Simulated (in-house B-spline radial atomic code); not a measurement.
**Md¹⁰⁺: ionisation energy by several methods**

One table from this session's results is given with a row withheld; the runs are named, their logs left out.

Method: Dirac-Coulomb, several functionals; spherical all-electron atom at the radial basis limit. Code: in-house B-spline radial atomic code version 1.

### Starting point

| Property | Result |
| --- | --- |
| element | mendelevium (Z = 101) |
| charge | +10 |
| electrons | 91 |
| configuration | [Rn] 5f5 |
| nucleus | Fermi, rms radius 5.892 fm |

The outer shells:

[Rn] 5f5
```
[Rn] core
5f [↑ ][↑ ][↑ ][↑ ][↑ ][  ][  ]
```

The boxes only draw the filling; these runs are spin-restricted and spherical.

Set-up of the first run:

Settings, as recorded:

```ini
Z = 101
electrons = 91.0
configuration = [Rn] 5f5
hamiltonian = dirac
method = optx,lyp
spin_polarised = False
nucleus = fermi
rms_radius = 5.892056891708521
mass_number = 258
atomic_mass = 258.098433634
speed_of_light = 137.035999084
```

Among the steps run: OLYP, a GGA; RPBE, a GGA; BP86, a GGA; LDA (VWN5); exchange-only LDA; LDA (PW92).

One table of the session follows, with a row left open; its other results are not shown here.

```
           method  ΔSCF (eV)  with Breit, QED, recoil (eV)
       LDA (VWN5)     188.58                        188.80
exchange-only LDA     186.40                        186.62
       LDA (PW92)          ?                             ?
             OLYP     189.27                        189.49
             RPBE     188.28                        188.50
             BP86     188.39                        188.62
```

Estimate the missing values for LDA (PW92).

**Answer.** ΔSCF (eV): 188.56; with Breit, QED, recoil (eV): 188.79. In the column «ΔSCF (eV)» it lies between BP86 (188.39) and LDA (VWN5) (188.58).

Members of this set that are not shown: 8 used exact exchange with fractional occupations of an open shell, which is unsound here.

Time and hardware: 6 timed runs behind this took 3.6 to 4.1 s of wall time each (median 3.7 s), on one thread (processor not recorded).
